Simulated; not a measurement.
# C5H10O2 (SMILES CC1OCCCO1), step by step

Aim: a geometry optimisation (singlet C5H10O2, PBE0/LANL2DZ), then vibrational wavenumbers (singlet C5H10O2, PBE0/LANL2DZ), then the energy (singlet C5H10O2, CAM-B3LYP/6-31G**), then the energy (doublet [C5H10O2]+, UCAM-B3LYP/6-31G**), then a structure relaxation (doublet [C5H10O2]+, UPBE0/LANL2DZ) of C5H10O2. 

The results are computed with an electronic-structure code.

**1. The molecule**

C5H10O2: 17 atoms, total charge 0, spin state singlet. As SMILES, `CC1OCCCO1`. All atoms were displaced at random from a relaxed shape. The run starts from this shape.

Some bond lengths: C1–C2 1.556 Å, C2–O3 1.509 Å, O3–C4 1.474 Å, C4–C5 1.519 Å, C5–C6 1.586 Å, C2–O7 1.433 Å, C6–O7 1.396 Å, C1–H8 1.095 Å, C1–H9 1.002 Å, C1–H10 1.160 Å, C2–H11 1.035 Å, C4–H12 1.059 Å, C4–H13 1.045 Å, C5–H14 1.199 Å, C5–H15 1.059 Å, C6–H16 1.099 Å. Some angles: C1–C2–O3 103.1°, C1–C2–O7 105.6°, O3–C2–O7 109.1°, C2–O3–C4 104.7°, O3–C4–C5 106.9°, C4–C5–C6 110.6°, C5–C6–O7 110.3°, C2–O7–C6 106.1°, C1–C2–H11 111.5°, O3–C2–H11 115.6°.

**2. A geometry optimisation at PBE0/LANL2DZ (paw set gaussian, start density atoms) (run 1)**

input.yaml reads:

```yaml
crystal:
  periodic: [false, false, false]
  atoms:
    - {symbol: C, position_ang: [2.411173, 0.336252, -0.178995]}
    - {symbol: C, position_ang: [0.949635, -0.198301, -0.169783]}
    - {symbol: O, position_ang: [0.220048, 0.788518, -1.048036]}
    - {symbol: C, position_ang: [-1.141336, 0.238797, -1.178908]}
    - {symbol: C, position_ang: [-1.742460, 0.208228, 0.215787]}
    - {symbol: C, position_ang: [-0.797309, -0.582015, 1.214732]}
    - {symbol: O, position_ang: [0.493585, -0.051394, 1.180860]}
    - {symbol: H, position_ang: [2.983095, -0.364903, 0.437550]}
    - {symbol: H, position_ang: [2.467134, 1.298119, 0.094904]}
    - {symbol: H, position_ang: [2.897071, 0.095543, -1.204730]}
    - {symbol: H, position_ang: [0.905370, -1.186618, -0.474975]}
    - {symbol: H, position_ang: [-1.605142, 0.930399, -1.833681]}
    - {symbol: H, position_ang: [-1.239908, -0.773276, -1.418159]}
    - {symbol: H, position_ang: [-1.701106, 1.354141, 0.566287]}
    - {symbol: H, position_ang: [-2.750963, -0.110933, 0.169412]}
    - {symbol: H, position_ang: [-0.910334, -1.658952, 1.026152]}
    - {symbol: H, position_ang: [-1.237521, -0.465808, 2.242903]}
basis:
  gaussian:
    orbitals: LANL2DZ.json
hamiltonian:
  xc: {name: PBE0}
relax: {}
```

The basis set LANL2DZ is read from a file made from the Basis Set Exchange's data (not shown).

Launch:

```sh
$ dft run input.yaml --threads 4 --pin off --max-ram 12180MiB --events-out events.jsonl --progress --plain --runs-dir runs
```

The program printed:

```text
Warning: RAYON_NUM_THREADS=4 ignored (pool sized by the plan → 4); use --threads N
The last accepted step is kept in runs//last_step.txt (removed where the run ends without a failure and the disk answers)
[... 53 lines left out ...]
Total energy: -9429.91251186 eV, -346.5428929867 hartree
[... 17 lines left out ...]
Dipole moment:    -0.409018    -0.339553    -0.066284 e Å
```

Run time: 13 s. Hardware: 4 threads of Arm Neoverse V2, shared host; peak memory 0.22 GiB.

Step by step:

```csv
step,energy from the first frame kept (eV),largest force (eV/Å)
1,0.0000,6.8421
2,-1.2840,1.7535
3,-1.4300,0.5450
4,-1.4458,0.0686
5,-1.4465,0.0155
6,-1.4466,0.0035
```

After the run. Some bond lengths: C1–C2 1.507 Å, C2–O3 1.445 Å, O3–C4 1.458 Å, C4–C5 1.531 Å, C5–C6 1.531 Å, C2–O7 1.445 Å, C6–O7 1.458 Å, C1–H8 1.094 Å, C1–H9 1.093 Å, C1–H10 1.094 Å, C2–H11 1.109 Å, C4–H12 1.092 Å, C4–H13 1.104 Å, C5–H14 1.096 Å, C5–H15 1.098 Å, C6–H16 1.104 Å. Some angles: C1–C2–O3 108.3°, C1–C2–O7 108.3°, O3–C2–O7 111.4°, C2–O3–C4 111.6°, O3–C4–C5 110.1°, C4–C5–C6 108.8°, C5–C6–O7 110.1°, C2–O7–C6 111.6°, C1–C2–H11 112.8°, O3–C2–H11 108.1°.

**3. The harmonic vibrations at PBE0/LANL2DZ (paw set gaussian, start density atoms) (run 2)**

in.yaml reads:

```yaml
crystal:
  periodic: [false, false, false]
  atoms:
    - {symbol: C, position_ang: [2.442678, 0.285025, -0.186630]}
    - {symbol: C, position_ang: [1.019429, -0.210371, -0.194772]}
    - {symbol: O, position_ang: [0.258331, 0.611972, -1.107975]}
    - {symbol: C, position_ang: [-1.145918, 0.220119, -1.138759]}
    - {symbol: C, position_ang: [-1.746286, 0.300101, 0.267515]}
    - {symbol: C, position_ang: [-0.893133, -0.544243, 1.218115]}
    - {symbol: O, position_ang: [0.500738, -0.121108, 1.151492]}
    - {symbol: H, position_ang: [3.047029, -0.322679, 0.492760]}
    - {symbol: H, position_ang: [2.461354, 1.324110, 0.153101]}
    - {symbol: H, position_ang: [2.863393, 0.232228, -1.194763]}
    - {symbol: H, position_ang: [0.934166, -1.264274, -0.527658]}
    - {symbol: H, position_ang: [-1.630650, 0.905906, -1.836302]}
    - {symbol: H, position_ang: [-1.229768, -0.807265, -1.533893]}
    - {symbol: H, position_ang: [-1.741793, 1.342335, 0.605003]}
    - {symbol: H, position_ang: [-2.783925, -0.058405, 0.262677]}
    - {symbol: H, position_ang: [-0.963561, -1.612806, 0.950054]}
    - {symbol: H, position_ang: [-1.191053, -0.422846, 2.261353]}
basis:
  gaussian: {orbitals: LANL2DZ.json}
hamiltonian: {xc: pbe0}
phonons: {temperatures: {t_min: 300, t_max: 1500, t_step: 300}}
```

The basis set LANL2DZ is read from a file made from the Basis Set Exchange's data (not shown).

Launch:

```sh
$ dft run in.yaml --threads 4 --pin off --max-ram 12180MiB --events-out events.jsonl --progress --plain --runs-dir runs
```

The program printed:

```text
Warning: RAYON_NUM_THREADS=4 ignored (pool sized by the plan → 4); use --threads N
[... 545 lines left out ...]
Total energy: -9429.91258117 eV, -346.5428955337 hartree
[... 17 lines left out ...]
Dipole moment:    -0.409017    -0.339556    -0.066285 e Å
Vibrations: 166.10 190.91 252.55 313.14 338.27 450.23 470.64 546.88 621.64 816.39 843.29 897.07 923.50 957.53 988.78 1083.78 1105.98 1133.12 1142.99 1176.90 1217.66 1245.38 1268.51 1311.57 1377.84 1396.54 1412.44 1413.00 1421.58 1454.33 1493.17 1507.89 1514.42 1519.27 1528.68 2988.20 3031.60 3037.66 3093.35 3097.05 3164.03 3183.15 3187.84 3206.34 3209.82 cm⁻¹, zero-point energy 4.134934 eV
```

Wall time 2.2 min (4 threads of Arm Neoverse V2, shared host); peak memory 0.22 GiB.

**4. The energy at CAM-B3LYP/6-31G(d,p) (Cartesian functions, paw set gaussian, start density atoms) (run 3)**

molecule.yaml reads:

```yaml
crystal:
  periodic: [false, false, false]
  atoms:
    - {symbol: C, position_ang: [2.442678, 0.285025, -0.186630]}
    - {symbol: C, position_ang: [1.019429, -0.210371, -0.194772]}
    - {symbol: O, position_ang: [0.258331, 0.611972, -1.107975]}
    - {symbol: C, position_ang: [-1.145918, 0.220119, -1.138759]}
    - {symbol: C, position_ang: [-1.746286, 0.300101, 0.267515]}
    - {symbol: C, position_ang: [-0.893133, -0.544243, 1.218115]}
    - {symbol: O, position_ang: [0.500738, -0.121108, 1.151492]}
    - {symbol: H, position_ang: [3.047029, -0.322679, 0.492760]}
    - {symbol: H, position_ang: [2.461354, 1.324110, 0.153101]}
    - {symbol: H, position_ang: [2.863393, 0.232228, -1.194763]}
    - {symbol: H, position_ang: [0.934166, -1.264274, -0.527658]}
    - {symbol: H, position_ang: [-1.630650, 0.905906, -1.836302]}
    - {symbol: H, position_ang: [-1.229768, -0.807265, -1.533893]}
    - {symbol: H, position_ang: [-1.741793, 1.342335, 0.605003]}
    - {symbol: H, position_ang: [-2.783925, -0.058405, 0.262677]}
    - {symbol: H, position_ang: [-0.963561, -1.612806, 0.950054]}
    - {symbol: H, position_ang: [-1.191053, -0.422846, 2.261353]}
basis:
  gaussian:
    orbitals: 6-31G_st__st_.json
hamiltonian:
  xc: {name: CAM-B3LYP}
output:
  orbitals: {seedname: orbitals}
```

The basis set 6-31G** is read from a file made from the Basis Set Exchange's data (not shown).

Launch:

```sh
$ dft run molecule.yaml --threads 4 --pin off --max-ram 12180MiB --events-out events.jsonl --progress --plain --runs-dir runs
```

The program printed:

```text
Warning: RAYON_NUM_THREADS=4 ignored (pool sized by the plan → 4); use --threads N
Functional definition: CAM-B3LYP
  name "CAM-B3LYP"
  parameter alpha = 0.19
  parameter beta = 0.46
  parameter omega = 0.33/bohr
  parameter ac = 0.81
  exchange = (1 - alpha - beta)*b88_x + beta*b88_x_sr(omega) + alpha*exact_x + beta*exact_x_lr(omega)
  correlation = (1 - ac)*vwn5_c + ac*lyp_c
1645 factors; their error is unknown
445 factors; integrals over basis functions are off by at most 9.1e-6 eV
mean field evaluation 1: about -9432.6012 eV, gradient 5.1e1 eV
mean field evaluation 2: about -9433.1968 eV, gradient 5.1e1 eV
mean field evaluation 4: about -9437.8956 eV, gradient 2.1e0 eV
mean field evaluation 8: about -9437.9075 eV, gradient 6.7e-2 eV
mean field evaluation 16: about -9437.8214 eV, gradient 7.5e-5 eV
mean field -9437.82138408 eV, -346.8335386798 hartree, gradient 7.5e-5 eV, S^2 0.000000; 0 other end points of the search recorded, 0 dependent functions left out
reference -9437.82149127 eV, -346.8335426189 hartree; 28, 28 occupied and 127, 127 virtual orbitals, 1645 factors
Total energy: -9437.82149127 eV, -346.8335426189 hartree
```

It took 2.3 s on 4 threads of Arm Neoverse V2, shared host; peak memory 0.46 GiB.

**5. The doublet cation: a single-point energy at UCAM-B3LYP/6-31G(d,p) (Cartesian functions, paw set gaussian, start density atoms) (run 4)**

input.yaml reads:

```yaml
crystal:
  periodic: [false, false, false]
  atoms:
    - symbol: C
      position_ang: [2.442678, 0.285025, -0.186630]
    - symbol: C
      position_ang: [1.019429, -0.210371, -0.194772]
    - symbol: O
      position_ang: [0.258331, 0.611972, -1.107975]
    - symbol: C
      position_ang: [-1.145918, 0.220119, -1.138759]
    - symbol: C
      position_ang: [-1.746286, 0.300101, 0.267515]
    - symbol: C
      position_ang: [-0.893133, -0.544243, 1.218115]
    - symbol: O
      position_ang: [0.500738, -0.121108, 1.151492]
    - symbol: H
      position_ang: [3.047029, -0.322679, 0.492760]
    - symbol: H
      position_ang: [2.461354, 1.324110, 0.153101]
    - symbol: H
      position_ang: [2.863393, 0.232228, -1.194763]
    - symbol: H
      position_ang: [0.934166, -1.264274, -0.527658]
    - symbol: H
      position_ang: [-1.630650, 0.905906, -1.836302]
    - symbol: H
      position_ang: [-1.229768, -0.807265, -1.533893]
    - symbol: H
      position_ang: [-1.741793, 1.342335, 0.605003]
    - symbol: H
      position_ang: [-2.783925, -0.058405, 0.262677]
    - symbol: H
      position_ang: [-0.963561, -1.612806, 0.950054]
    - symbol: H
      position_ang: [-1.191053, -0.422846, 2.261353]
basis:
  gaussian: {orbitals: 6-31G_st__st_.json}
magnetization: {spin_polarized: true, initial_magnetization: 1}
hamiltonian: {xc: {name: CAM-B3LYP}}
total_charge: 1
```

The basis set 6-31G** is read from a file made from the Basis Set Exchange's data (not shown).

Launch:

```sh
$ dft run input.yaml --threads 4 --pin off --max-ram 12180MiB --events-out events.jsonl --progress --plain --runs-dir runs
```

The program printed (excerpt; [...] marks lines left out):

```text
Warning: RAYON_NUM_THREADS=4 ignored (pool sized by the plan → 4); use --threads N
Functional definition: CAM-B3LYP
  name "CAM-B3LYP"
[...]
1645 factors; their error is unknown
445 factors; integrals over basis functions are off by at most 9.1e-6 eV
[...]
mean field -9428.25897550 eV, -346.4821266462 hartree, gradient 2.6e-6 eV, S^2 0.759408; 2 other end points of the search recorded, 0 dependent functions left out
reference -9428.25907302 eV, -346.4821302299 hartree; 28, 27 occupied and 127, 128 virtual orbitals, 1645 factors
Total energy: -9428.25907302 eV, -346.4821302299 hartree
```

Wall time 17 s (4 threads of Arm Neoverse V2, shared host); peak memory 0.92 GiB.

**6. The doublet cation: a structure relaxation at UPBE0/LANL2DZ (paw set gaussian, start density atoms) (run 5)**

Changes to in.yaml since step 3:

```diff
@@ -1 +1,3 @@
+basis:
+  gaussian: {orbitals: LANL2DZ.json}
 crystal:
@@ -20,5 +22,5 @@
     - {symbol: H, position_ang: [-1.191053, -0.422846, 2.261353]}
-basis:
-  gaussian: {orbitals: LANL2DZ.json}
+total_charge: 1
+magnetization: {spin_polarized: true, initial_magnetization: 1}
 hamiltonian: {xc: pbe0}
-phonons: {temperatures: {t_min: 300, t_max: 1500, t_step: 300}}
+relax: {}
```

The basis set LANL2DZ is read from a file made from the Basis Set Exchange's data (not shown).

Launch:

```sh
$ dft run in.yaml --threads 4 --pin off --max-ram 12180MiB --events-out events.jsonl --progress --plain --runs-dir runs
```

The program printed:

```text
Warning: RAYON_NUM_THREADS=4 ignored (pool sized by the plan → 4); use --threads N
The last accepted step is kept in runs//last_step.txt (removed where the run ends without a failure and the disk answers)
[... 61 lines left out ...]
Total energy: -9420.78994669 eV, -346.2076449002 hartree
[... 17 lines left out ...]
Dipole moment:    -0.424955    -0.489927    -0.113526 e Å
```

Wall time 32 s (4 threads of Arm Neoverse V2, shared host); peak memory 0.33 GiB.

Step by step:

```csv
step,energy from the first frame kept (eV),largest force (eV/Å)
1,0.0000,3.3742
2,-0.3646,0.9316
3,-0.4055,0.1565
4,-0.4080,0.0750
5,-0.4086,0.0238
6,-0.4087,0.0134
7,-0.4087,0.0039
```

After the run. Some bond lengths: C1–C2 1.492 Å, C2–O3 1.470 Å, O3–C4 1.464 Å, C4–C5 1.546 Å, C5–C6 1.546 Å, C2–O7 1.470 Å, C6–O7 1.464 Å, C1–H8 1.094 Å, C1–H9 1.092 Å, C1–H10 1.094 Å, C2–H11 1.098 Å, C4–H12 1.092 Å, C4–H13 1.097 Å, C5–H14 1.093 Å, C5–H15 1.095 Å, C6–H16 1.097 Å. Some angles: C1–C2–O3 111.3°, C1–C2–O7 111.3°, O3–C2–O7 94.7°, C2–O3–C4 114.6°, O3–C4–C5 107.6°, C4–C5–C6 106.4°, C5–C6–O7 107.6°, C2–O7–C6 114.6°, C1–C2–H11 116.4°, O3–C2–H11 110.6°.

**7. Summary of results**

| quantity | value |
| --- | --- |
| run 1, PBE0/LANL2DZ: total energy at the end | -346.54289 Eh |
| run 1, PBE0/LANL2DZ: dipole moment | 2.57 D |
| run 2, PBE0/LANL2DZ: total energy | -346.54290 Eh |
| run 2, PBE0/LANL2DZ: largest force on an atom | 0.003 eV/Å |
| run 2, PBE0/LANL2DZ: lowest harmonic wavenumber | 166 cm⁻¹ |
| run 2, PBE0/LANL2DZ: highest harmonic wavenumber | 3210 cm⁻¹ |
| run 2, PBE0/LANL2DZ: zero-point energy | 399.0 kJ/mol |
| run 3, CAM-B3LYP/6-31G**: total energy | -346.83354 Eh |
| run 3, CAM-B3LYP/6-31G**: HOMO energy | -8.65 eV |
| run 3, CAM-B3LYP/6-31G**: LUMO energy | 3.87 eV |
| run 3, CAM-B3LYP/6-31G**: HOMO–LUMO gap | 12.52 eV |
| doublet cation, run 4: total energy | -346.48213 Eh |
| doublet cation, run 4: ⟨S²⟩ | 0.759 |
| doublet cation, run 5: total energy at the end | -346.20764 Eh |
| doublet cation, run 5: ⟨S²⟩ | 0.758 |
| vertical ionisation energy (to the doublet cation), CAM-B3LYP/6-31G** | 9.562 eV |
| adiabatic ionisation energy (to the doublet cation, no zero-point term), PBE0/LANL2DZ | 9.123 eV |

What this shows: At CAM-B3LYP/6-31G**: the vertical ionisation energy comes to 9.56 eV (221 kcal/mol). −ε(HOMO) before ionisation, 8.65 eV, is 0.92 eV below this ionisation energy. At PBE0/LANL2DZ: the adiabatic ionisation energy (to the doublet cation, no zero-point term) is 9.12 eV (210 kcal/mol). The optimisation (run 1, PBE0/LANL2DZ) took 5 steps and changed the energy by -1.447 eV. Mulliken charges (run 1, PBE0/LANL2DZ) run from -0.69 on C1 to +0.24 on H9; they depend strongly on the basis. All 45 modes (run 2, PBE0/LANL2DZ) are real, so the shape is a minimum at this level.
